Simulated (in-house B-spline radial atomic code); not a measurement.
# Cn⁺: binding energies from hole states

Aim: binding energies of the shells of Cn⁺, from runs with electrons taken out, set against the orbital energies of the parent.

Program: in-house B-spline radial atomic code version 1. Level of theory: Dirac-Coulomb PBE, spherical fractional occupations, Fermi nucleus, basis-set limit. These are calculated values, not measurements, unless marked.

## 1. The system

- element: copernicium (Z = 112)
- charge: +1
- electrons: 111
- configuration: [Rn] 5f14 6d10 7s1
- Hamiltonian: Dirac-Coulomb
- nucleus: Fermi, rms radius 6.072 fm

The outer shells:

[Rn] 5f14 6d10 7s1
```
[Rn] core
5f [↑↓][↑↓][↑↓][↑↓][↑↓][↑↓][↑↓]
6d [↑↓][↑↓][↑↓][↑↓][↑↓]
7s [↑ ]
```

The boxes only draw the filling; these runs are spin-restricted and spherical.

The configuration is taken from the isoelectronic series, and need not be the lowest at this charge.

Settings of the run:

```ini
Z = 112
electrons = 111.0
configuration = [Rn] 5f14 6d10 7s1
hamiltonian = dirac
method = pbe,pbe
spin_polarised = False
nucleus = fermi
rms_radius = 6.071585889341805
mass_number = 285
atomic_mass = 285.177227
speed_of_light = 137.035999084
```

This reference run was done before. Its total energy is -47355.504804 hartree, and its levels are (the highest eight at most):

```
orbital  occupation  energy (eV)  <r> (bohr)
  6s1/2           2      -143.67      0.9310
  6p1/2           2      -105.55      0.9942
  5f5/2           6      -84.362      0.7031
  5f7/2           8      -78.048      0.7202
  6p3/2           4      -61.785       1.231
  6d3/2           4      -19.274       1.633
  7s1/2           1      -17.707       2.350
  6d5/2           6      -15.985       1.765
```

## 2. The 3d5/2 hole

In configurations, a minus sign after the shell means j = l − 1/2 and a plus sign j = l + 1/2; the count of electrons follows.

Changes to the settings of step 1:

```diff
@@ -1,4 +1,4 @@
 Z = 112
-electrons = 111.0
-configuration = [Rn] 5f14 6d10 7s1
+electrons = 110.0
+configuration = 1s2 2s2 2p6 3s2 3p6 3d-4 3d+5 4s2 4p6 4d10 4f14 5s2 5p6 5d10 5f14 6s2 6p6 6d10 7s1
 hamiltonian = dirac
```

Results of the run (chosen fields of its result record, rounded):

```text
{
  "status": "converged",
  "iterations": 10,
  "energy [hartree]": {"total": -47129.0422907, "kinetic": 67370.1244062, "nuclear": -130414.916707, "coulomb": 16612.1692351, "xc": -696.419224909},
  "breit [hartree]": {"gaunt": 88.28255, "retardation": -8.898491, "frequency_dependence": -2.519922},
  "qed [hartree]": {"uehling": -31.10095, "wichmann_kroll": 1.96326},
  "recoil [hartree]": 0.04412258,
  "orbitals [hartree, bohr; first row names the columns]": [
    ["name", "occ", "eps", "<r>"],
    ["1s1/2", 2.0, -7038.0135, 0.009826],
    ["2s1/2", 2.0, -1434.7579, 0.040268],
    ["2p1/2", 2.0, -1399.5192, 0.031209],
    ["2p3/2", 4.0, -1001.0264, 0.044592],
    ["3s1/2", 2.0, -387.24824, 0.10655],
    ["3p1/2", 2.0, -369.81032, 0.098374],
    ["3p3/2", 4.0, -272.93848, 0.12207],
    ["3d3/2", 4.0, -245.40565, 0.10394],
    ["3d5/2", 5.0, -228.78758, 0.11037],
    ["4s1/2", 2.0, -111.6673, 0.22805],
    ["4p1/2", 2.0, -103.02255, 0.22321],
    ["4p3/2", 4.0, -75.216258, 0.2663],
    ["4d3/2", 4.0, -61.683366, 0.25712],
    ["4d5/2", 6.0, -57.159806, 0.26853],
    ["4f5/2", 6.0, -39.392111, 0.24673],
    ["4f7/2", 8.0, -38.032228, 0.25207],
    ["5s1/2", 2.0, -29.568268, 0.45023],
    ["5p1/2", 2.0, -25.658896, 0.45668],
    ["5p3/2", 4.0, -17.651054, 0.54095],
    ["5d3/2", 4.0, -11.912401, 0.56991],
    ["5d5/2", 6.0, -10.765554, 0.59494],
    ["5f5/2", 6.0, -3.9471339, 0.68197],
    ["5f7/2", 8.0, -3.6965439, 0.69801],
    ["6s1/2", 2.0, -5.9379359, 0.9178],
    ["6p1/2", 2.0, -4.5128494, 0.97674],
    ["6p3/2", 4.0, -2.8247955, 1.2025],
    ["6d3/2", 4.0, -1.1872788, 1.5341],
    ["6d5/2", 6.0, -1.0467672, 1.639],
    ["7s1/2", 1.0, -1.032859, 2.199]
  ],
  "sum_r [bohr^k]": {"-1": 1165.315, "1": 56.58209, "2": 61.6105},
  "energy_minus_base [hartree]": 226.462513
}
```

Run time: 1.6 s. Hardware: 1 thread, shared host.

energy_minus_base is the energy less that of the reference run.

## 3. The 4s hole

Settings of the run:

```ini
Z = 112
electrons = 110.0
configuration = 1s2 2s2 2p6 3s2 3p6 3d10 4s1 4p6 4d10 4f14 5s2 5p6 5d10 5f14 6s2 6p6 6d10 7s1
hamiltonian = dirac
method = pbe,pbe
spin_polarised = False
nucleus = fermi
rms_radius = 6.071585889341805
mass_number = 285
atomic_mass = 285.177227
speed_of_light = 137.035999084
```

Results of the run:

```text
{
  "status": "converged",
  "iterations": 10,
  "energy [hartree]": {"total": -47245.2902758, "kinetic": 67357.7038999, "nuclear": -130598.874496, "coulomb": 16694.8095642, "xc": -698.929244303},
  "breit [hartree]": {"gaunt": 88.52816, "retardation": -8.947139, "frequency_dependence": -2.535574},
  "qed [hartree]": {"uehling": -30.93291, "wichmann_kroll": 1.953641},
  "recoil [hartree]": 0.04361007,
  "orbitals [hartree, bohr; first row names the columns]": [
    ["name", "occ", "eps", "<r>"],
    ["1s1/2", 2.0, -7035.2046, 0.0098255],
    ["2s1/2", 2.0, -1431.3867, 0.040271],
    ["2p1/2", 2.0, -1396.191, 0.031208],
    ["2p3/2", 4.0, -997.64484, 0.044601],
    ["3s1/2", 2.0, -385.07209, 0.10674],
    ["3p1/2", 2.0, -367.45489, 0.098579],
    ["3p3/2", 4.0, -271.10316, 0.12242],
    ["3d3/2", 4.0, -243.07709, 0.10431],
    ["3d5/2", 6.0, -226.59918, 0.11078],
    ["4s1/2", 1.0, -111.22156, 0.22872],
    ["4p1/2", 2.0, -102.53299, 0.22398],
    ["4p3/2", 4.0, -74.930335, 0.26713],
    ["4d3/2", 4.0, -61.32849, 0.25827],
    ["4d5/2", 6.0, -56.849439, 0.26968],
    ["4f5/2", 6.0, -39.042875, 0.24852],
    ["4f7/2", 8.0, -37.719502, 0.25382],
    ["5s1/2", 2.0, -29.527677, 0.45098],
    ["5p1/2", 2.0, -25.612526, 0.45757],
    ["5p3/2", 4.0, -17.626167, 0.54189],
    ["5d3/2", 4.0, -11.879037, 0.57135],
    ["5d5/2", 6.0, -10.737211, 0.59638],
    ["5f5/2", 6.0, -3.9315551, 0.68433],
    ["5f7/2", 8.0, -3.684736, 0.70025],
    ["6s1/2", 2.0, -5.9378423, 0.91853],
    ["6p1/2", 2.0, -4.5113434, 0.97772],
    ["6p3/2", 4.0, -2.8242843, 1.2035],
    ["6d3/2", 4.0, -1.1859845, 1.5364],
    ["6d5/2", 6.0, -1.0458304, 1.6413],
    ["7s1/2", 1.0, -1.0332844, 2.1994]
  ],
  "sum_r [bohr^k]": {"-1": 1166.952, "1": 56.5969, "2": 61.77043},
  "energy_minus_base [hartree]": 110.214528
}
```

Run time: 1.6 s. Hardware: 1 thread, shared host.

## 4. The 4p1/2 hole

Settings of the run:

```ini
Z = 112
electrons = 110.0
configuration = 1s2 2s2 2p6 3s2 3p6 3d10 4s2 4p-1 4p+4 4d10 4f14 5s2 5p6 5d10 5f14 6s2 6p6 6d10 7s1
hamiltonian = dirac
method = pbe,pbe
spin_polarised = False
nucleus = fermi
rms_radius = 6.071585889341805
mass_number = 285
atomic_mass = 285.177227
speed_of_light = 137.035999084
```

Results of the run:

```text
{
  "status": "converged",
  "iterations": 10,
  "energy [hartree]": {"total": -47253.9774858, "kinetic": 67368.2940259, "nuclear": -130614.259998, "coulomb": 16690.8462237, "xc": -698.857737798},
  "breit [hartree]": {"gaunt": 88.34124, "retardation": -8.940078, "frequency_dependence": -2.548374},
  "qed [hartree]": {"uehling": -31.03962, "wichmann_kroll": 1.95875},
  "recoil [hartree]": 0.04410698,
  "orbitals [hartree, bohr; first row names the columns]": [
    ["name", "occ", "eps", "<r>"],
    ["1s1/2", 2.0, -7035.5495, 0.0098254],
    ["2s1/2", 2.0, -1431.5576, 0.040269],
    ["2p1/2", 2.0, -1396.4057, 0.031206],
    ["2p3/2", 4.0, -997.80303, 0.044599],
    ["3s1/2", 2.0, -385.14981, 0.10674],
    ["3p1/2", 2.0, -367.54227, 0.098571],
    ["3p3/2", 4.0, -271.17122, 0.1224],
    ["3d3/2", 4.0, -243.14899, 0.1043],
    ["3d5/2", 6.0, -226.66593, 0.11077],
    ["4s1/2", 2.0, -111.24501, 0.22869],
    ["4p1/2", 1.0, -102.55916, 0.22395],
    ["4p3/2", 4.0, -74.945796, 0.26709],
    ["4d3/2", 4.0, -61.344737, 0.25822],
    ["4d5/2", 6.0, -56.863171, 0.26963],
    ["4f5/2", 6.0, -39.05858, 0.24846],
    ["4f7/2", 8.0, -37.734043, 0.25375],
    ["5s1/2", 2.0, -29.52993, 0.45095],
    ["5p1/2", 2.0, -25.615206, 0.45753],
    ["5p3/2", 4.0, -17.627951, 0.54184],
    ["5d3/2", 4.0, -11.880458, 0.57129],
    ["5d5/2", 6.0, -10.738381, 0.59633],
    ["5f5/2", 6.0, -3.9319562, 0.68426],
    ["5f7/2", 8.0, -3.6850726, 0.70017],
    ["6s1/2", 2.0, -5.9379801, 0.91849],
    ["6p1/2", 2.0, -4.5115681, 0.97767],
    ["6p3/2", 4.0, -2.8244315, 1.2035],
    ["6d3/2", 4.0, -1.1860291, 1.5363],
    ["6d5/2", 6.0, -1.0458571, 1.6412],
    ["7s1/2", 1.0, -1.0332863, 2.1993]
  ],
  "sum_r [bohr^k]": {"-1": 1167.094, "1": 56.59647, "2": 61.76417},
  "energy_minus_base [hartree]": 101.527318
}
```

Wall time 1.6 s (1 thread, shared host).

## 5. The 4p3/2 hole

Settings of the run:

```ini
Z = 112
electrons = 110.0
configuration = 1s2 2s2 2p6 3s2 3p6 3d10 4s2 4p-2 4p+3 4d10 4f14 5s2 5p6 5d10 5f14 6s2 6p6 6d10 7s1
hamiltonian = dirac
method = pbe,pbe
spin_polarised = False
nucleus = fermi
rms_radius = 6.071585889341805
mass_number = 285
atomic_mass = 285.177227
speed_of_light = 137.035999084
```

Results of the run:

```text
{
  "status": "converged",
  "iterations": 10,
  "energy [hartree]": {"total": -47281.5548631, "kinetic": 67496.0106314, "nuclear": -130788.824515, "coulomb": 16711.0620428, "xc": -699.803022158},
  "breit [hartree]": {"gaunt": 88.61091, "retardation": -8.945234, "frequency_dependence": -2.493038},
  "qed [hartree]": {"uehling": -31.08899, "wichmann_kroll": 1.962412},
  "recoil [hartree]": 0.04373267,
  "orbitals [hartree, bohr; first row names the columns]": [
    ["name", "occ", "eps", "<r>"],
    ["1s1/2", 2.0, -7034.5124, 0.0098258],
    ["2s1/2", 2.0, -1430.9466, 0.040272],
    ["2p1/2", 2.0, -1395.7424, 0.031209],
    ["2p3/2", 4.0, -997.23904, 0.044602],
    ["3s1/2", 2.0, -384.71616, 0.10675],
    ["3p1/2", 2.0, -367.09244, 0.098589],
    ["3p3/2", 4.0, -270.76805, 0.12244],
    ["3d3/2", 4.0, -242.729, 0.10433],
    ["3d5/2", 6.0, -226.25698, 0.1108],
    ["4s1/2", 2.0, -111.03917, 0.22887],
    ["4p1/2", 2.0, -102.34263, 0.22415],
    ["4p3/2", 3.0, -74.801253, 0.26737],
    ["4d3/2", 4.0, -61.185532, 0.25858],
    ["4d5/2", 6.0, -56.720596, 0.27001],
    ["4f5/2", 6.0, -38.876573, 0.249],
    ["4f7/2", 8.0, -37.559858, 0.25431],
    ["5s1/2", 2.0, -29.509238, 0.45126],
    ["5p1/2", 2.0, -25.594048, 0.45789],
    ["5p3/2", 4.0, -17.617446, 0.54218],
    ["5d3/2", 4.0, -11.870472, 0.57174],
    ["5d5/2", 6.0, -10.729838, 0.59678],
    ["5f5/2", 6.0, -3.9259559, 0.68507],
    ["5f7/2", 8.0, -3.67947, 0.70099],
    ["6s1/2", 2.0, -5.9367106, 0.91881],
    ["6p1/2", 2.0, -4.5101655, 0.97807],
    ["6p3/2", 4.0, -2.8239008, 1.2039],
    ["6d3/2", 4.0, -1.1857272, 1.5369],
    ["6d5/2", 6.0, -1.0456373, 1.6419],
    ["7s1/2", 1.0, -1.0332138, 2.1997]
  ],
  "sum_r [bohr^k]": {"-1": 1168.653, "1": 56.59545, "2": 61.80832},
  "energy_minus_base [hartree]": 73.949941
}
```

Run time: 1.6 s. Hardware: 1 thread, shared host.

Radial density 4πr²n(r) and radial functions P(r) = rR(r):

```
r (bohr)      4πr²n    4p3/2    7s1/2
 0.00138      99.96   0.0235   0.0670
 0.00217      142.8   0.0513   0.0758
 0.00342      184.1   0.1093   0.0771
 0.00538      204.1   0.2225   0.0627
 0.00848      189.7   0.4234   0.0232
  0.0133      169.3   0.7119  -0.0411
  0.0210      197.9   0.9744  -0.1022
  0.0331      225.0   0.8301  -0.0844
  0.0521      189.1  -0.1374   0.0572
  0.0821      226.9  -1.3114   0.1483
   0.129      176.9  -0.5824  -0.0688
   0.204      178.6   1.8139  -0.1702
   0.321      94.73   1.9142   0.2361
   0.505      76.61   0.4668   0.0067
   0.795      39.85   0.0218  -0.4088
    1.25      18.06   0.0001   0.2963
    1.97      5.776   0.0000   0.8068
    3.10     0.6753   0.0000   0.4476
    4.89    0.01298   0.0000   0.0771
    7.70  1.236e-05   0.0000   0.0027
```

On the record's full grid the radial density has clear maxima near r = 0.0054, 0.033, 0.082, 0.20 bohr.

[end of part 1 of 2]
